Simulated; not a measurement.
# In3Ga9As6P6 interface cell: levels of theory, part 2 of 3

The task, for In3Ga9As6P6 interface cell: compare levels of theory; the runs are relaxing the atoms and single point.

DFT PBEsol, scalar-relativistic, plane waves, PAW, and further levels as typed in the inputs. Earlier steps stand in the parts before.

## Step 4: Single point: PBE

It takes the final geometry of step 2.

Contents of input.yaml:

```yaml
crystal:
  lattice:
    - [3.997274634, 0.0, 0.0]
    - [0.0, 3.997274634, 0.0]
    - [0.0, 0.0, 33.918]
  atoms:
    - { symbol: Ga, position: [0.0, 0.0, -0.0026977001] }
    - { symbol: As, position: [0.5, 0.0, 0.0388625972] }
    - { symbol: Ga, position: [0.5, 0.5, 0.0803796123] }
    - { symbol: As, position: [0.0, 0.5, 0.1219664402] }
    - { symbol: Ga, position: [0.0, 0.0, 0.1635593248] }
    - { symbol: As, position: [0.5, 0.0, 0.2051445566] }
    - { symbol: Ga, position: [0.5, 0.5, 0.2467434394] }
    - { symbol: As, position: [0.0, 0.5, 0.2883275358] }
    - { symbol: Ga, position: [0.0, 0.0, 0.329933341] }
    - { symbol: As, position: [0.5, 0.0, 0.371526876] }
    - { symbol: Ga, position: [0.5, 0.5, 0.4131972009] }
    - { symbol: As, position: [0.0, 0.5, 0.4543431453] }
    - { symbol: In, position: [0.0, 0.0, 0.5027427162] }
    - { symbol: P, position: [0.5, 0.0, 0.5480471699] }
    - { symbol: Ga, position: [0.5, 0.5, 0.5862988305] }
    - { symbol: P, position: [0.0, 0.5, 0.6244895863] }
    - { symbol: In, position: [0.0, 0.0, 0.6697719006] }
    - { symbol: P, position: [0.5, 0.0, 0.7150450213] }
    - { symbol: Ga, position: [0.5, 0.5, 0.7532445804] }
    - { symbol: P, position: [0.0, 0.5, 0.7914461194] }
    - { symbol: In, position: [0.0, 0.0, 0.8367251347] }
    - { symbol: P, position: [0.5, 0.0, 0.8819996243] }
    - { symbol: Ga, position: [0.5, 0.5, 0.9201520556] }
    - { symbol: P, position: [0.0, 0.5, 0.9587508913] }
scf:
  occupations: { method: fixed }
  n_extra_bands: 4
output: {}
kpoints:
  mp_grid: { grid: [6, 6, 1] }
hamiltonian:
  xc: pbe
```

Launch:

```sh
$ dft run input.yaml --threads 4 --pin off --max-ram 11264MiB --backend cpu --events-out ev --progress --plain --runs-dir out
```

What it wrote (excerpt; [...] marks lines left out):

```text
Warning: RAYON_NUM_THREADS=4 ignored (pool sized by the plan → 4); use --threads N
scf.n_extra_bands = 4 over 138 filled bands (N_el = 276.0): the run solves 142 bands
[...]
Pseudopotentials: kind: paw
Pseudopotential: Ga, paw, valence charge 13, recommended cutoff 420 eV (normal), Ga.paw
Pseudopotential: As, paw, valence charge 15, recommended cutoff 420 eV (normal), As.paw
Pseudopotential: In, paw, valence charge 13, recommended cutoff 420 eV (normal), In.paw
[...]
Space group: Pmm2 (ITA 25), of the structure as read, at distance tolerance 8.2e-5 Å
k-points: 16 of 36
[...]
SCF iter   1: F=—  HF=-84519.263704 eV  |F-HF|=—  |Δ(HF+E_count)|=         —  Δρ=1.49e-3  dr2=3.64e-2  ethr=1.77e-3  ⟨swp⟩=5.3  Hψ=8166  notcnv=0  defer=6
[...]
SCF iter   9: F=-84519.237106 eV  HF=-84519.237106 eV  |F-HF|=1.12e-8  |Δ(HF+E_count)|=   1.47e-8  Δρ=1.40e-6  dr2=1.35e-8  ethr=3.62e-11  ⟨swp⟩=3.0  Hψ=6622  notcnv=0
[...]
SCF converged after 9 iterations
Free energy (F): -84519.237106 eV
[...]
E sigma→0 (E₀):  -84519.237106 eV
Fermi energy:    7.805909 eV
[...]
```

Run time: 30 s. Hardware: 4 threads of Intel Xeon Platinum 8488C (Sapphire Rapids), shared host; peak memory 2.3 GiB.

## Step 5: Single point: r2SCAN

It takes the final geometry of step 2.

Edit input.yaml of step 4 so:

```diff
@@ -33,3 +33,7 @@
   n_extra_bands: 4
-output: {}
+output:
+  write_density: true
+  write_potential: true
+  elf: true
+  volumetric_format: npy
 kpoints:
@@ -37,2 +41,2 @@
 hamiltonian:
-  xc: pbe
+  xc: r2scan
```

Launch:

```sh
$ dft run input.yaml --threads 4 --pin off --max-ram 11264MiB --backend cpu --events-out ev --progress --plain --runs-dir out
```

What it wrote:

```text
Warning: RAYON_NUM_THREADS=4 ignored (pool sized by the plan → 4); use --threads N
scf.n_extra_bands = 4 over 138 filled bands (N_el = 276.0): the run solves 142 bands
Engine: dft, x86_64-unknown-linux-gnu
Pseudopotentials: kind: paw
Pseudopotential: Ga, paw, valence charge 13, recommended cutoff 500 eV (meta_gga), Ga.paw
Pseudopotential: As, paw, valence charge 15, recommended cutoff 500 eV (meta_gga), As.paw
Pseudopotential: In, paw, valence charge 13, recommended cutoff 500 eV (meta_gga), In.paw
Pseudopotential: P, paw, valence charge 5, recommended cutoff 500 eV (meta_gga), P.paw
Functional definition: r2SCAN
  parameter k0 = 0.174
  parameter k1 = 0.065
  parameter a1 = 4.9479
  exchange = r2scan_x(k0 = k0, k1 = k1, a1 = a1)
  correlation = r2scan_c
Crystal: 24 atoms, lattice volume = 541.949 Å³
Basis set: ecut = 500 eV, 13763 PW (Γ), exchange–correlation on 120×120×1000 points (64 copies of the dense FFT grid, shifted against one another)
Bands: 142, of which v1, the nominal top of the filled ones, is band 138 counted from 1 (137 counted from 0)
Symmetry: 4 space group operations
Space group: Pmm2 (ITA 25), of the structure as read, at distance tolerance 8.2e-5 Å
k-points: 16 of 36
Non-local potential: Ga, projectors of the file, l = 0: 2, l = 1: 2, l = 2: 3, l = 3: 1
Non-local potential: As, projectors of the file, l = 0: 2, l = 1: 2, l = 2: 3, l = 3: 1
Non-local potential: In, projectors of the file, l = 0: 2, l = 1: 2, l = 2: 2, l = 3: 2
Non-local potential: P, projectors of the file, l = 0: 2, l = 1: 2, l = 2: 2
PAW form: soft (Blöchl's): semilocal exchange-correlation on the pseudo side does not see the compensation charge
PAW frozen core: Ga, regenerated for the run's functional (the file was generated under x = pbe(κ = 0.804, μ = 0.2195149727645171), c = pbe(β = 0.06672455060314922))
PAW frozen core: As, regenerated for the run's functional (the file was generated under x = pbe(κ = 0.804, μ = 0.2195149727645171), c = pbe(β = 0.06672455060314922))
PAW frozen core: In, regenerated for the run's functional (the file was generated under x = pbe(κ = 0.804, μ = 0.2195149727645171), c = pbe(β = 0.06672455060314922))
PAW frozen core: P, regenerated for the run's functional (the file was generated under x = pbe(κ = 0.804, μ = 0.2195149727645171), c = pbe(β = 0.06672455060314922))
PAW one-centre angular grid: Ga, 590 points (default); XC on 160 Gauss nodes
PAW one-centre angular grid: As, 590 points (default); XC on 160 Gauss nodes
PAW one-centre angular grid: In, 590 points (default); XC on 289 of its mesh's 2783 points in the sphere
PAW one-centre angular grid: P, 302 points (default); XC on 160 Gauss nodes
Initial density: superposition of atomic densities (neutral atoms: chi_scale 0, normalization atom), corrected by the library's trained network
Initial wavefunctions: pseudopotential atomic-orbital guess
Functional: x = r2scan, c = r2scan; τ floored in thin density (d = 2e-4 eV/Å³)
SCF iter   1: F=—  HF=-84700.688984 eV  |F-HF|=—  |Δ(HF+E_count)|=         —  Δρ=7.83e-3  dr2=2.12e-1  dr2_τ=8.37e-2  ethr=1.77e-3  ⟨swp⟩=5.2  Hψ=8279  notcnv=0  defer=6
preconditioner: auto → Resta (q_TF=auto, 2.438 Å⁻¹)  ε∞=4.1  [insulator: Δε(μ)=1.104 eV  Ē_g=13.236 eV  n_scr=154 (ndim 8)  ℏωp=23.4 eV  f_vac=0.044  ε∞_Penn≈4.1]
SCF iter   2: F=—  HF=-84700.788565 eV  |F-HF|=—  |Δ(HF+E_count)|=   9.96e-2  Δρ=2.31e-3  dr2=2.16e-2  dr2_τ=8.10e-4  ethr=7.68e-5  ⟨swp⟩=4.5  Hψ=5290  notcnv=0  defer=32
SCF iter   3: F=—  HF=-84700.786043 eV  |F-HF|=—  |Δ(HF+E_count)|=   2.52e-3  Δρ=1.78e-3  dr2=8.28e-3  dr2_τ=1.24e-4  ethr=7.84e-6  ⟨swp⟩=4.6  Hψ=4109  notcnv=0  defer=32
SCF iter   4: F=—  HF=-84700.787215 eV  |F-HF|=—  |Δ(HF+E_count)|=   1.17e-3  Δρ=5.10e-4  dr2=1.30e-3  dr2_τ=1.32e-5  ethr=3.00e-6  ⟨swp⟩=4.4  Hψ=4515  notcnv=0  defer=32
SCF iter   5: F=—  HF=-84700.787241 eV  |F-HF|=—  |Δ(HF+E_count)|=   2.65e-5  Δρ=1.07e-4  dr2=1.10e-4  dr2_τ=1.85e-6  ethr=4.72e-7  ⟨swp⟩=3.3  Hψ=4539  notcnv=0  defer=32
SCF iter   6: F=—  HF=-84700.787260 eV  |F-HF|=—  |Δ(HF+E_count)|=   1.89e-5  Δρ=4.62e-5  dr2=2.24e-5  dr2_τ=3.86e-7  ethr=4.00e-8  ⟨swp⟩=2.9  Hψ=4325  notcnv=0  defer=32
SCF iter   7: F=—  HF=-84700.787119 eV  |F-HF|=—  |Δ(HF+E_count)|=   1.41e-4  Δρ=1.83e-5  dr2=6.14e-6  dr2_τ=5.17e-8  ethr=8.12e-9  ⟨swp⟩=2.3  Hψ=4460  notcnv=0  defer=31
SCF iter   8: F=—  HF=-84700.787118 eV  |F-HF|=—  |Δ(HF+E_count)|=   9.45e-7  Δρ=6.13e-6  dr2=2.98e-7  dr2_τ=6.49e-9  ethr=2.22e-9  ⟨swp⟩=2.3  Hψ=4493  notcnv=0  defer=31
SCF iter   9: F=-84700.787118 eV  HF=-84700.787118 eV  |F-HF|=8.09e-9  |Δ(HF+E_count)|=   1.37e-7  Δρ=2.28e-6  dr2=3.81e-8  dr2_τ=1.26e-9  ethr=3.62e-11  ⟨swp⟩=8.4  Hψ=9695  notcnv=0
SCF 1 converged in 9 iterations: F = -84700.787118 eV  dr2 = 3.81e-8
SCF converged after 9 iterations
Free energy (F): -84700.787118 eV
Harris-Foulkes:  -84700.787118 eV  (|F-HF|=8.09e-9)
Internal energy: -84700.787118 eV  (E = F + TS)
E sigma→0 (E₀):  -84700.787118 eV
Fermi energy:    7.597030 eV
--- Per-component energies (eV) ---
  E_band       = -2387.439424
  E_kinetic    = 2808.719916
  E_local      = -63677.712935  (includes V_loc(G=0)·N_el)
  E_nonlocal   = 1129.350361
  E_hartree    = 31256.382176
  E_xc         = -1960.080988
  E_vxc        = -1752.308214  (∫ρ·V_xc dr)
  E_paw        = -45136.657570  (= ΣΔE_a)
  E_vpaw       = -3502.018192  (= ΣTr[D̂ρ^β])
  E_aug_tail   = -0.000330  (compensation charges beyond the density's cutoff)
  E_vtau       = 93.791691  (kinetic-family band-sum trace: ∫τ·v_τ [+ j·A + Jᵃ·Aᵃ] dr)
  E_ewald      = -9108.517258
  E_core_change = -12.270491  (= ΣΔE_core)
  E_smearing   = -0.000000  (= −TS)
  E_closure    = 0.000000  (closes the sum)
  Σ components = -84700.787118   (vs F -84700.787118, Δ=0.00e0)
--- Band table (eV; the first three rows and the last of 16) ---
  k-point 0: bands = ["-28.1925", "-28.1925", "-28.1924", "-28.1906", "-28.1905", "-28.1904", "-28.1890", "-28.1889", "-28.1888", "-28.1876", "-28.1869", "-28.1866", "-28.1849", "-28.1847", "-28.1846", "-28.1814", "-28.1797", "-28.1788", "-28.1782", "-28.1768", "-28.1764", "-28.1752", "-28.1739", "-28.1731", "-28.1712", "-28.0864", "-28.0787", "-28.0754", "-28.0630", "-28.0553", "-7.8474", "-7.8400", "-7.8274", "-7.7612", "-7.7553", "-7.7553", "-7.7528", "-7.7526", "-7.7525", "-7.7360", "-7.7350", "-7.7297", "-7.7070", "-7.7063", "-7.7046", "-7.6825", "-7.6747", "-7.6626", "-7.6595", "-7.6554", "-7.6538", "-7.6470", "-7.6405", "-7.6359", "-7.6313", "-7.6302", "-7.6288", "-7.6153", "-7.6145", "-7.6123", "-7.5995", "-7.5992", "-7.5872", "-7.5871", "-7.5817", "-7.5767", "-7.5727", "-7.5642", "-7.5587", "-7.5556", "-7.5498", "-7.5489", "-7.5465", "-7.5419", "-7.5373", "-7.5327", "-7.5315", "-7.5014", "-7.3556", "-7.3554", "-7.3523", "-7.3521", "-7.3200", "-7.3127", "-7.2631", "-7.2605", "-7.2315", "-7.2302", "-7.2295", "-7.2099", "-5.5671", "-5.3922", "-5.2143", "-4.9992", "-4.9218", "-4.5277", "-4.3511", "-3.7846", "-3.6598", "-3.1443", "-2.9838", "-2.5865", "0.7235", "1.2155", "1.2356", "2.2917", "2.3026", "3.5923", "3.6238", "4.5188", "4.5908", "4.7252", "4.7373", "4.8877", "4.8951", "5.0016", "5.0107", "5.0552", "5.0600", "5.2205", "5.2227", "5.6237", "5.6598", "5.9282", "5.9592", "6.3969", "6.4097", "6.4671", "6.4856", "6.4957", "6.5176", "7.0773", "7.1136", "7.1500", "7.2003", "7.3967", "7.4929", "7.5970", "8.7053", "9.0642", "9.1571", "9.3223"]
  k-point 1: bands = ["-28.1925", "-28.1925", "-28.1922", "-28.1906", "-28.1905", "-28.1902", "-28.1890", "-28.1889", "-28.1886", "-28.1877", "-28.1866", "-28.1866", "-28.1848", "-28.1847", "-28.1846", "-28.1813", "-28.1795", "-28.1788", "-28.1780", "-28.1769", "-28.1763", "-28.1753", "-28.1738", "-28.1732", "-28.1713", "-28.0864", "-28.0786", "-28.0755", "-28.0626", "-28.0553", "-7.8406", "-7.8348", "-7.8216", "-7.7679", "-7.7659", "-7.7626", "-7.7543", "-7.7524", "-7.7511", "-7.7443", "-7.7304", "-7.7287", "-7.7064", "-7.7020", "-7.7004", "-7.6802", "-7.6784", "-7.6690", "-7.6636", "-7.6586", "-7.6568", "-7.6564", "-7.6422", "-7.6383", "-7.6334", "-7.6286", "-7.6283", "-7.6189", "-7.6160", "-7.6086", "-7.6034", "-7.6022", "-7.5942", "-7.5907", "-7.5786", "-7.5779", "-7.5670", "-7.5602", "-7.5598", "-7.5532", "-7.5479", "-7.5476", "-7.5432", "-7.5390", "-7.5351", "-7.5301", "-7.5147", "-7.4849", "-7.3798", "-7.3777", "-7.3537", "-7.3516", "-7.3407", "-7.3187", "-7.2556", "-7.2526", "-7.2370", "-7.2364", "-7.2252", "-7.2163", "-5.3402", "-5.1697", "-4.9857", "-4.7846", "-4.7069", "-4.3359", "-4.1738", "-3.6529", "-3.5224", "-3.0901", "-2.9097", "-2.5546", "0.7942", "1.1590", "1.2016", "1.9360", "1.9555", "2.7865", "2.9581", "3.7496", "3.8697", "3.8921", "4.1495", "4.2383", "4.6567", "4.7776", "4.8017", "4.9138", "4.9865", "5.0745", "5.0822", "5.2116", "5.3880", "5.5559", "5.6317", "5.7891", "5.8262", "6.0786", "6.5359", "6.5460", "6.5761", "6.6198", "6.7500", "7.0597", "7.0833", "7.0974", "7.1479", "7.3806", "9.3562", "9.4660", "9.5970", "9.7434"]
  k-point 2: bands = ["-28.1926", "-28.1924", "-28.1916", "-28.1908", "-28.1905", "-28.1896", "-28.1893", "-28.1890", "-28.1881", "-28.1880", "-28.1866", "-28.1859", "-28.1851", "-28.1847", "-28.1840", "-28.1810", "-28.1792", "-28.1789", "-28.1778", "-28.1770", "-28.1760", "-28.1755", "-28.1735", "-28.1733", "-28.1715", "-28.0864", "-28.0786", "-28.0756", "-28.0619", "-28.0555", "-7.8289", "-7.8263", "-7.8114", "-7.7915", "-7.7895", "-7.7829", "-7.7527", "-7.7513", "-7.7470", "-7.7401", "-7.7311", "-7.7266", "-7.7158", "-7.7004", "-7.6941", "-7.6928", "-7.6858", "-7.6843", "-7.6661", "-7.6660", "-7.6649", "-7.6628", "-7.6440", "-7.6370", "-7.6340", "-7.6226", "-7.6195", "-7.6186", "-7.6167", "-7.6127", "-7.6085", "-7.6050", "-7.5997", "-7.5954", "-7.5822", "-7.5727", "-7.5619", "-7.5563", "-7.5516", "-7.5504", "-7.5477", "-7.5457", "-7.5444", "-7.5423", "-7.5394", "-7.5007", "-7.4910", "-7.4599", "-7.4172", "-7.4169", "-7.3835", "-7.3504", "-7.3498", "-7.3161", "-7.2508", "-7.2497", "-7.2381", "-7.2346", "-7.2291", "-7.2106", "-4.7131", "-4.5625", "-4.3688", "-4.2024", "-4.1400", "-3.8577", "-3.7687", "-3.4486", "-3.3261", "-3.1348", "-2.9144", "-2.7138", "0.8884", "0.9839", "1.0934", "1.1606", "1.2048", "1.4112", "1.6401", "2.1886", "2.2362", "2.9775", "3.0243", "3.4130", "3.6344", "3.9339", "3.9553", "4.8927", "4.8993", "5.2796", "5.3748", "5.4063", "5.5237", "5.6435", "5.8294", "5.9401", "5.9637", "5.9680", "6.0031", "6.0994", "6.3364", "6.5420", "6.5598", "6.5710", "6.5893", "6.7988", "6.8511", "6.9911", "9.1874", "9.2281", "9.5445", "9.6584"]
  k-point 15: bands = ["-28.1931", "-28.1931", "-28.1911", "-28.1909", "-28.1899", "-28.1893", "-28.1891", "-28.1880", "-28.1880", "-28.1870", "-28.1864", "-28.1851", "-28.1850", "-28.1843", "-28.1823", "-28.1805", "-28.1796", "-28.1785", "-28.1777", "-28.1769", "-28.1760", "-28.1753", "-28.1738", "-28.1729", "-28.1719", "-28.0869", "-28.0772", "-28.0757", "-28.0610", "-28.0560", "-7.8407", "-7.8396", "-7.8343", "-7.8313", "-7.8300", "-7.8191", "-7.7847", "-7.7610", "-7.7590", "-7.7533", "-7.7517", "-7.7342", "-7.7182", "-7.7164", "-7.6925", "-7.6836", "-7.6815", "-7.6815", "-7.6794", "-7.6598", "-7.6595", "-7.6595", "-7.6277", "-7.6185", "-7.6040", "-7.6027", "-7.6002", "-7.5974", "-7.5943", "-7.5889", "-7.5879", "-7.5875", "-7.5871", "-7.5860", "-7.5837", "-7.5778", "-7.5713", "-7.5686", "-7.5657", "-7.5609", "-7.5538", "-7.5442", "-7.5407", "-7.5361", "-7.5347", "-7.4612", "-7.4606", "-7.4490", "-7.4482", "-7.4228", "-7.4175", "-7.2956", "-7.2951", "-7.2861", "-7.2855", "-7.2730", "-7.2556", "-7.2113", "-7.2107", "-7.1844", "-2.9853", "-2.9765", "-2.9622", "-2.9460", "-2.9378", "-2.7154", "-2.6607", "-2.4363", "-2.4263", "-2.4025", "-2.3808", "-2.3711", "0.3360", "0.3702", "0.4058", "0.5134", "0.6262", "0.6527", "0.6936", "0.7499", "0.7664", "1.4520", "1.5958", "1.7484", "3.8874", "3.9254", "4.0433", "4.0477", "4.0915", "4.1213", "4.1234", "4.1338", "4.2059", "4.2097", "4.2628", "4.2673", "4.3888", "4.4905", "4.5344", "4.5395", "4.5792", "4.5892", "4.5900", "4.6075", "4.7360", "4.7736", "4.7937", "4.8775", "9.2769", "9.2981", "9.4937", "9.6576"]
```

It took 63 s on 4 threads of Intel Xeon Platinum 8488C (Sapphire Rapids), shared host; peak memory 3.6 GiB.

Density in a lattice plane of the grid's cell (edges 4.00 and 33.92 Å, at 0.000 of the third edge), which holds Ga and As and In and P.

Ten even steps from '0' (0.02 e/Å³) to '9' (47.78 e/Å³):
```
000000
000000
100000
000000
000000
000000
000000
000000
000000
200000
000000
000000
000000
000000
000000
000500
100000
000000
000200
900000
```
Columns run along the first of these edges and rows up along the second, over one cell in 6 and 20 even steps from the bottom left corner. Atoms in the plane (fractional): Ga at (0.00, 1.00), As at (0.50, 0.04), Ga at (0.00, 0.16), As at (0.50, 0.21), Ga at (0.00, 0.33), As at (0.50, 0.37), In at (0.00, 0.50), P at (0.50, 0.55), In at (0.00, 0.67), P at (0.50, 0.72), In at (0.00, 0.84), P at (0.50, 0.88).

ELF in the same plane.

Ten even steps from ' ' (0.00) to '@' (0.90):
```
..          
  ==##**##==
  ::##%%##::
::::      ::
    ++##++  
::==@@--@@==
..::..  ..::
      ..    
..**##  ##**
  ..::--::..
..          
  ::**##**::
::==%%**%%==
::::      ::
    ::==::  
--##**::**##
  ::::..::::
            
..++**::**++
::..******..
```
Columns run along the first of these edges and rows up along the second, over one cell in 6 and 20 even steps from the bottom left corner. Atoms in the plane (fractional): Ga at (0.00, 1.00), As at (0.50, 0.04), Ga at (0.00, 0.16), As at (0.50, 0.21), Ga at (0.00, 0.33), As at (0.50, 0.37), In at (0.00, 0.50), P at (0.50, 0.55), In at (0.00, 0.67), P at (0.50, 0.72), In at (0.00, 0.84), P at (0.50, 0.88).

Both are smooth fields of the valence electrons: close to the nuclei they are not physical.

The highest ELF values outside the cores: 0.91 on the P–Ga line, 0.8 Å from P; 0.90 on the P–In line, 0.8 Å from P; 0.90 in the shell around P, 0.8 Å from P.

## Step 6: Single point: PBE with spin-orbit coupling

It takes the final geometry of step 2.

Edit input.yaml of step 5 so:

```diff
@@ -33,7 +33,3 @@
   n_extra_bands: 4
-output:
-  write_density: true
-  write_potential: true
-  elf: true
-  volumetric_format: npy
+output: {}
 kpoints:
@@ -41,2 +37,6 @@
 hamiltonian:
-  xc: r2scan
+  xc: pbe
+  pseudopotentials: { kind: paw_fr }
+magnetization:
+  noncollinear: true
+  spin_orbit: true
```

Launch:

```sh
$ dft run input.yaml --threads 4 --pin off --max-ram 11264MiB --backend cpu --events-out ev --progress --plain --runs-dir out
```

What it wrote (excerpt; [...] marks lines left out):

```text
[...]
SCF converged after 11 iterations
Magnetization: |M| = 0.0000 μB,  M = (+0.0000, +0.0000, +0.0000) μB
Absolute magnetization: 0.0000 μB (∫|m|)
  site 0: m = (+0.0000, +0.0000, +0.0000) μB, |m| = 0.0000 μB  (R = 0.99 Å)
  site 1: m = (+0.0000, +0.0000, +0.0000) μB, |m| = 0.0000 μB  (R = 1.01 Å)
  site 2: m = (+0.0000, +0.0000, +0.0000) μB, |m| = 0.0000 μB  (R = 1.01 Å)
[...]
  site 19: m = (+0.0000, +0.0000, +0.0000) μB, |m| = 0.0000 μB  (R = 0.98 Å)
  site 20: m = (+0.0000, +0.0000, +0.0000) μB, |m| = 0.0000 μB  (R = 1.04 Å)
  site 21: m = (+0.0000, +0.0000, +0.0000) μB, |m| = 0.0000 μB  (R = 0.98 Å)
  site 22: m = (+0.0000, +0.0000, +0.0000) μB, |m| = 0.0000 μB  (R = 0.98 Å)
  site 23: m = (+0.0000, +0.0000, +0.0000) μB, |m| = 0.0000 μB  (R = 0.99 Å)
Free energy (F): -84526.517545 eV
[...]
E sigma→0 (E₀):  -84526.517545 eV
Fermi energy:    7.859958 eV
[...]
```

Wall time 6.7 min (4 threads of Intel Xeon Platinum 8488C (Sapphire Rapids), shared host); peak memory 11 GiB.

[end of part 2 of 3]
